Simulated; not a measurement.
# CuNi3: what a guessed cell relaxes into

Aim: relax a trial structure of CuNi3 and see where it ends.

Program: an electronic-structure code. Level of theory: DFT PBE, scalar-relativistic, plane waves, PAW. These are calculated values, not measurements.

**1. The structure to begin with**

Symmetry: P6/mmm, No. 191, hexagonal system. The conventional cell has a = 4.210 Å, b = 4.210 Å, c = 3.449 Å, α = 90.00°, β = 90.00°, γ = 120.00°. Around Cu (site symmetry 6/mmm) lie 12 Ni at 2.72 Å. Around Ni (site symmetry mmm) lie 4 Ni at 2.11 Å and 4 Cu at 2.72 Å.

Structure file:

```cif
data_structure
_symmetry_space_group_name_H-M 'P6/mmm'
_symmetry_Int_Tables_number 191
_cell_length_a 4.2105
_cell_length_b 4.2105
_cell_length_c 3.4492
_cell_angle_alpha 90.000
_cell_angle_beta 90.000
_cell_angle_gamma 120.000
_cell_volume 52.96
loop_
_atom_site_label
_atom_site_type_symbol
_atom_site_symmetry_multiplicity
_atom_site_Wyckoff_symbol
_atom_site_fract_x
_atom_site_fract_y
_atom_site_fract_z
_atom_site_occupancy
Cu1 Cu 1 b 0.00000 0.00000 0.50000 1
Ni1 Ni 3 f 0.50000 0.00000 0.00000 1
```

Recipe of the guess: random cell by space group and Wyckoff sites (P6/mmm, No. 191). The dimensions are guesses.

**2. Probe: one point on a coarse mesh**

The input, input.yaml:

```yaml
crystal:
  lattice:
    - [4.21047542, 0.0, 0.0]
    - [-2.10523771, 3.64637867, 0.0]
    - [0.0, 0.0, 3.44922245]
  atoms:
    - { symbol: Cu, position: [0.0, 0.0, 0.5] }
    - { symbol: Ni, position: [0.5, 0.0, 0.0], spin: 2.0 }
    - { symbol: Ni, position: [0.0, 0.5, 0.0], spin: -2.0 }
    - { symbol: Ni, position: [0.5, 0.5, 0.0], spin: -2.0 }
basis:
  ecutwfc: 420
kpoints:
  mp_grid: { grid: [6, 6, 6] }
hamiltonian:
  xc: pbe
scf:
  occupations: { method: gaussian, width: 0.1 }
  lower_state_search: "off"
output:
  forces: true
  stress: true
  eigenvalues: true
  populations: true
magnetization:
  spin_polarized: true
```

Run with:

```sh
dft run input.yaml --threads 1 --pin off --max-ram 2560MiB --backend cpu --events-out ev --progress --plain --runs-dir out
```

Log (excerpt; [...] marks lines left out):

```text
[...]
SCF converged after 30 iterations
an eigenvalue changed by more than its tolerance at an iteration that met the thresholds in force, so the SCF went on 1 time: the last check found none over its tolerance
Magnetization: -1.6113 μB (35.6943 up, 37.3057 down)
Absolute magnetization: 1.8326 μB (∫|ρ↑−ρ↓|, with the PAW one-centre terms)
Spin contamination: 0.0234 ħ² per cell (⟨S²⟩ above its minimum at these occupations)
Per-site moments (μB) at R_I (Å): [(-0.008543720363531094, 1.1225996089088452), (-0.5566540255044164, 0.8684105543515286), (-0.5566604643909884, 0.8684105543515286), (-0.5566604643909882, 0.8684105543515286)]
Free energy (F): -24140.302321 eV
[...]
--- Forces (eV/Å), atoms counted from 1 ---
  atom   1  Cu     0.00000000     0.00000000     0.00000000
  atom   2  Ni    -0.00000000     0.00000000     0.00000000
  atom   3  Ni     0.00000000     0.00000000     0.00000000
  atom   4  Ni     0.00000000     0.00000000     0.00000000
[...]
--- Stress (GPa, compression-positive) ---
       32.652008       0.000000       0.000000
        0.000000      32.652050       0.000000
        0.000000       0.000000     -16.589132
  P = ⅓ Tr σ = 16.2383 GPa (162.383 kbar)
--- Band table (eV; the first three rows and the last of 104) ---
[...]
--- Löwdin populations: 4 sites ---
  site symbol       q [e]    m [muB]
     0     Cu     18.7462    -0.0172
     1     Ni     17.8622    -0.5542
     2     Ni     17.8622    -0.5542
     3     Ni     17.8622    -0.5542
  spilling = 0.009138 (of n_electrons = 73.000000)
```

Wall time 47 s (1 thread of Arm Neoverse V1, shared host); peak memory 0.47 GiB.

Per atom:

```csv
atom,moment in the atom's sphere (μB),Löwdin electrons
Cu1,-0.01,18.75
Ni2,-0.56,17.86
Ni3,-0.56,17.86
Ni4,-0.56,17.86
```

The Löwdin counts miss 0.67 of the 73 electrons, which the atomic orbitals do not span, so they are no charges.

The probe gives pressure 16.2 GPa, largest force 0.00 eV/Å, gap on this mesh none (metal). A guess like this is first relaxed loosely on the coarse mesh.

[end of part 1 of 3]
